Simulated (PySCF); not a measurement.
# C2H9BSi (SMILES CB(C)[SiH3]) at 5 levels

Aim: a comparison of 5 runs (HF/3-21G, HF/6-31G**, HF/def2-SVPD, B3LYP/6-31G*, PBE0/def2-SVP) of C2H9BSi. 

The calculation is run with PySCF 2.14.0.

### 1 The structure to begin with

The species is C2H9BSi (13 atoms), meant as a singlet with charge 0. As SMILES, `CB(C)[SiH3]`. The coordinates come from a PBE0-D4/def2-TZVP relaxation.

Bond lengths: C1–B2 1.561 Å, B2–C3 1.560 Å, B2–Si4 2.032 Å, C1–H5 1.092 Å, C1–H6 1.103 Å, C1–H7 1.094 Å, C3–H8 1.093 Å, C3–H9 1.103 Å, C3–H10 1.094 Å, Si4–H11 1.495 Å, Si4–H12 1.491 Å, Si4–H13 1.493 Å. Some angles: C1–B2–C3 120.7°, C1–B2–Si4 118.6°, C3–B2–Si4 120.7°, B2–C1–H5 115.9°, B2–C1–H6 104.3°, B2–C1–H7 114.1°, B2–C3–H8 114.8°, B2–C3–H9 105.1°, B2–C3–H10 114.5°, B2–Si4–H11 108.5°.

### 2 Energy and forces at HF/3-21G (run 1)

input.py

```python
import pyscf.grad
from pyscf import gto, scf

mol = gto.M(
    atom='''
C     -0.035800     1.487700    -0.699500
B      0.102500     0.139100     0.073900
C      1.138500    -0.012500     1.231000
Si    -1.064600    -1.427100    -0.484900
H     -0.401900     1.413200    -1.725700
H     -0.812900     2.041300    -0.145800
H      0.860900     2.113600    -0.669500
H      0.817500    -0.659500     2.050800
H      2.001800    -0.527900     0.778300
H      1.515800     0.933400     1.629800
H     -0.475500    -2.042000    -1.713900
H     -1.181600    -2.506300     0.537400
H     -2.444300    -0.987800    -0.847000
''',
    verbose=3,
    spin=0,
    max_memory=1860,
    basis='3-21g',
)

myscf = scf.RHF(mol)
myscf.conv_tol = 1e-10
myscf.kernel()
if not myscf.converged:
    myscf = myscf.newton().run(myscf.mo_coeff, myscf.mo_occ)

e_final = myscf.e_tot
print('E(%s) = %.9f' % ('HF', e_final))
grad = myscf.Gradients().kernel()
myscf.analyze()
```

On the command line:

```bash
$ OMP_NUM_THREADS=1 python input.py
```

Standard output:

```text
converged SCF energy = -392.463459297783
E(HF) = -392.463459298
--------------- RHF gradients ---------------
         x                y                z
0 C     0.0030821538    -0.0125602179     0.0036329241
1 B     0.0019187185     0.0025931156     0.0006297456
2 C    -0.0105850049     0.0026269825    -0.0077176546
3 Si     0.0033687383     0.0045594277     0.0019135331
4 H    -0.0028270054    -0.0004581160    -0.0037861794
5 H    -0.0021269382    -0.0003336361     0.0024509456
6 H     0.0037327371     0.0032631888     0.0013818728
7 H    -0.0009588285    -0.0039210080     0.0024805608
8 H     0.0008297782    -0.0017153443    -0.0024605543
9 H     0.0025514884     0.0044719572     0.0009764540
10 H    -0.0001725927     0.0009144092     0.0009754689
11 H     0.0001105447     0.0006837655    -0.0006507261
12 H     0.0010762107    -0.0001245243     0.0001736095
----------------------------------------------
**** MO energy ****
MO #1   energy= -68.2628163622791  occ= 2
MO #2   energy= -11.1431420587978  occ= 2
MO #3   energy= -11.1424925534948  occ= 2
MO #4   energy= -7.56401702356485  occ= 2
MO #5   energy= -6.07763708263804  occ= 2
MO #6   energy= -4.17332377855898  occ= 2
MO #7   energy= -4.17315737526956  occ= 2
MO #8   energy= -4.17259201789004  occ= 2
MO #9   energy= -0.978528585151058 occ= 2
MO #10  energy= -0.932831974028174 occ= 2
MO #11  energy= -0.730175633498    occ= 2
MO #12  energy= -0.608904571792154 occ= 2
MO #13  energy= -0.576561475929484 occ= 2
MO #14  energy= -0.562744400771198 occ= 2
MO #15  energy= -0.550342794219656 occ= 2
MO #16  energy= -0.531601734794043 occ= 2
MO #17  energy= -0.473909623466826 occ= 2
MO #18  energy= -0.464580375277351 occ= 2
MO #19  energy= -0.450501667285969 occ= 2
MO #20  energy= -0.383484956195238 occ= 2
MO #21  energy= 0.0955803360486955 occ= 0
MO #22  energy= 0.195802552805832  occ= 0
MO #23  energy= 0.203240714970423  occ= 0
MO #24  energy= 0.231271607820485  occ= 0
MO #25  energy= 0.273542200639801  occ= 0
MO #26  energy= 0.310329306900549  occ= 0
MO #27  energy= 0.320583299960217  occ= 0
MO #28  energy= 0.329021130903902  occ= 0
MO #29  energy= 0.343592294443526  occ= 0
MO #30  energy= 0.356889344833586  occ= 0
MO #31  energy= 0.376666702371316  occ= 0
MO #32  energy= 0.429836193710176  occ= 0
MO #33  energy= 0.486004796901637  occ= 0
MO #34  energy= 0.503751011316831  occ= 0
MO #35  energy= 0.523882622841625  occ= 0
MO #36  energy= 0.568194000470654  occ= 0
MO #37  energy= 0.601416598004188  occ= 0
MO #38  energy= 0.73912802695252   occ= 0
MO #39  energy= 0.765326228348667  occ= 0
MO #40  energy= 0.772703683592214  occ= 0
MO #41  energy= 0.978844228973374  occ= 0
MO #42  energy= 1.06230355893702   occ= 0
MO #43  energy= 1.10471230349079   occ= 0
MO #44  energy= 1.14587322225653   occ= 0
MO #45  energy= 1.15019846089844   occ= 0
MO #46  energy= 1.21335330275915   occ= 0
MO #47  energy= 1.24082246200704   occ= 0
MO #48  energy= 1.3257935832251    occ= 0
MO #49  energy= 1.32840349337665   occ= 0
MO #50  energy= 1.34052368022552   occ= 0
MO #51  energy= 1.35386054166395   occ= 0
MO #52  energy= 1.36982582400857   occ= 0
MO #53  energy= 1.37901347881633   occ= 0
MO #54  energy= 1.39597421436561   occ= 0
MO #55  energy= 1.41627852064795   occ= 0
MO #56  energy= 1.45087373807142   occ= 0
MO #57  energy= 2.10727042001214   occ= 0
MO #58  energy= 2.2264294265132    occ= 0
 ** Mulliken atomic charges  **
charge of    0C =     -0.38784
charge of    1B =      0.13385
charge of    2C =     -0.38886
charge of    3Si =      0.34630
charge of    4H =      0.09505
charge of    5H =      0.11383
charge of    6H =      0.09570
charge of    7H =      0.09938
charge of    8H =      0.11259
charge of    9H =      0.09291
charge of   10H =     -0.10017
charge of   11H =     -0.10863
charge of   12H =     -0.10412
Dipole moment(X, Y, Z, Debye):  0.76748,  1.06175,  0.44635
```

Run time: 2.2 s. Hardware: 1 thread of Arm Neoverse V1, shared host; peak memory 0.13 GiB.

### 3 Energy and forces at HF/6-31G(d,p) (spherical functions) (run 2)

calc.py

```python
from pyscf import gto, scf

mol = gto.M(
    atom='''
C     -0.067652     2.811346    -1.321863
B      0.193697     0.262861     0.139651
C      2.151453    -0.023622     2.326253
Si    -2.011802    -2.696828    -0.916328
H     -0.759481     2.670561    -3.261100
H     -1.536158     3.857498    -0.275522
H      1.626865     3.994125    -1.265172
H      1.544851    -1.246274     3.875450
H      3.782854    -0.997586     1.470774
H      2.864447     1.763870     3.079876
H     -0.898565    -3.858821    -3.238802
H     -2.232900    -4.736221     1.015539
H     -4.619058    -1.866671    -1.600598
''',
    basis='6-31g**',
    unit='bohr',
    max_memory=1860,
    verbose=4,
    spin=0,
)

hf = scf.RHF(mol)
hf.conv_tol = 1e-10
hf.kernel()
if not hf.converged:
    hf = hf.newton().run(hf.mo_coeff, hf.mo_occ)

etot = hf.e_tot
print(f'total energy: {etot:.8f} hartree')
grad = hf.nuc_grad_method().kernel()
hf.analyze()
```

On the command line:

```bash
$ OMP_NUM_THREADS=1 python calc.py
```

Standard output:

```text
PySCF version 2.14.0

[... 81 lines left out ...]
Total Energy =                        -394.575013743000511
[... 11 lines left out ...]
MO #5   energy= -6.09738155808553  occ= 2
[... 9 lines left out ...]
MO #15  energy= -0.546826514301362 occ= 2
[... 9 lines left out ...]
MO #25  energy= 0.236886204474395  occ= 0
[... 9 lines left out ...]
MO #35  energy= 0.476172050223033  occ= 0
[... 9 lines left out ...]
MO #45  energy= 0.898010310177626  occ= 0
[... 9 lines left out ...]
MO #55  energy= 1.1563509496391    occ= 0
[... 9 lines left out ...]
MO #65  energy= 1.65734687361597   occ= 0
[... 9 lines left out ...]
MO #75  energy= 2.34948029028989   occ= 0
[... 9 lines left out ...]
MO #85  energy= 2.55818622734239   occ= 0
[... 9 lines left out ...]
MO #95  energy= 3.11406333754962   occ= 0
[... 9 lines left out ...]
MO #105 energy= 3.83578536769717   occ= 0
[... 82 lines left out ...]
pop of  8 H 1s            0.88138
pop of  8 H 2s            0.00528
pop of  8 H 2px           0.00070
pop of  8 H 2py           0.00022
pop of  8 H 2pz           0.00012
pop of  9 H 1s            0.89993
pop of  9 H 2s            0.00614
pop of  9 H 2px           0.00015
pop of  9 H 2py           0.00075
pop of  9 H 2pz           0.00015
pop of  10 H 1s           1.12129
pop of  10 H 2s           0.00094
pop of  10 H 2px          0.00040
pop of  10 H 2py          0.00050
pop of  10 H 2pz          0.00187
pop of  11 H 1s           1.12701
pop of  11 H 2s           0.00094
pop of  11 H 2px          0.00004
pop of  11 H 2py          0.00153
pop of  11 H 2pz          0.00131
pop of  12 H 1s           1.12369
pop of  12 H 2s           0.00093
pop of  12 H 2px          0.00240
pop of  12 H 2py          0.00024
pop of  12 H 2pz          0.00019
 ** Mulliken atomic charges  **
charge of    0C =     -0.38341
charge of    1B =      0.09654
charge of    2C =     -0.38449
charge of    3Si =      0.44422
charge of    4H =      0.09629
charge of    5H =      0.11330
charge of    6H =      0.09561
charge of    7H =      0.10002
charge of    8H =      0.11230
charge of    9H =      0.09287
charge of   10H =     -0.12499
charge of   11H =     -0.13083
charge of   12H =     -0.12744
Dipole moment(X, Y, Z, Debye):  0.71831,  1.01453,  0.45654
```

Run time: 14 s. Hardware: 1 thread of Arm Neoverse V1, shared host; peak memory 0.23 GiB.

Runs 3 to 4 aren't shown in full; the table further down has their settings and results.

### 4 Energy and forces at PBE0/def2-SVP (run 5)

input.py

```python
import pyscf.grad
from pyscf import gto, dft

mol = gto.M(
    atom='''
C     -0.067652     2.811346    -1.321863
B      0.193697     0.262861     0.139651
C      2.151453    -0.023622     2.326253
Si    -2.011802    -2.696828    -0.916328
H     -0.759481     2.670561    -3.261100
H     -1.536158     3.857498    -0.275522
H      1.626865     3.994125    -1.265172
H      1.544851    -1.246274     3.875450
H      3.782854    -0.997586     1.470774
H      2.864447     1.763870     3.079876
H     -0.898565    -3.858821    -3.238802
H     -2.232900    -4.736221     1.015539
H     -4.619058    -1.866671    -1.600598
''',
    charge=0,
    basis='def2-svp',
    verbose=3,
    max_memory=1860,
    unit='bohr',
    spin=0,
)

mf = dft.RKS(mol)
mf.xc = 'pbe0'
mf.grids.level = 5
mf.conv_tol = 1e-10
mf.kernel()
if not mf.converged:
    mf = mf.newton().run(mf.mo_coeff, mf.mo_occ)

energy = mf.e_tot
print('E = %.10f Eh' % energy)
grad = mf.Gradients().kernel()
mf.analyze()
```

On the command line:

```bash
$ OMP_NUM_THREADS=1 python input.py
```

Standard output:

```text
converged SCF energy = -395.52687925301
[... 15 lines left out ...]
MO #6   energy= -3.64336336884288  occ= 2
[... 8 lines left out ...]
MO #15  energy= -0.409832732277331 occ= 2
[... 8 lines left out ...]
MO #24  energy= 0.0847620005979564 occ= 0
[... 8 lines left out ...]
MO #33  energy= 0.257138810433695  occ= 0
[... 8 lines left out ...]
MO #42  energy= 0.465301280567785  occ= 0
[... 8 lines left out ...]
MO #51  energy= 0.661034811244825  occ= 0
[... 8 lines left out ...]
MO #60  energy= 0.877417900566083  occ= 0
[... 8 lines left out ...]
MO #69  energy= 1.39549702337545   occ= 0
[... 8 lines left out ...]
MO #78  energy= 1.69588424834047   occ= 0
[... 8 lines left out ...]
MO #87  energy= 2.00061726365664   occ= 0
[... 8 lines left out ...]
MO #96  energy= 2.47992825858872   occ= 0
[... 8 lines left out ...]
MO #105 energy= 3.02294844595373   occ= 0
[... 14 lines left out ...]
Dipole moment(X, Y, Z, Debye):  0.82527,  1.13018,  0.43952
```

Run time: 50 s. Hardware: 1 thread of Arm Neoverse V1, shared host; peak memory 1.1 GiB.

### 5 The series

```csv
run,level,Cartesian functions,integration grid,energy (Eh),dipole moment (D),HOMO energy (eV),LUMO energy (eV),wall time
1,HF/3-21G,no,–,-392.463459,1.38,-10.44,2.60,2.2 s
2,HF/6-31G** (spherical functions),no,–,-394.575014,1.32,-10.41,2.67,14 s
3,HF/def2-SVPD,no,–,-394.422101,1.28,-10.51,1.99,30 s
4,B3LYP/6-31G* (Cartesian functions),yes,5,-395.968208,1.46,-7.24,-1.19,35 s
5,PBE0/def2-SVP,no,5,-395.526879,1.47,-7.58,-1.25,50 s
```

### 6 What came out

```
                       quantity          value
            run 5: total energy  -395.52688 Eh
           run 5: dipole moment         1.47 D
             run 5: HOMO energy       -7.58 eV
             run 5: LUMO energy       -1.25 eV
           run 5: HOMO–LUMO gap        6.33 eV
run 5: largest force on an atom     0.295 eV/Å
```

The dipole moment (its size) runs from 1.28 D (HF/def2-SVPD) to 1.47 D (PBE0/def2-SVP). The two ends differ in method and basis. The HOMO–LUMO gap runs from 6.05 eV (B3LYP/6-31G*) to 13.07 eV (HF/6-31G**). Totals of different functionals can't be ranked against each other. All runs together took 2.2 min, the longest 50 s.
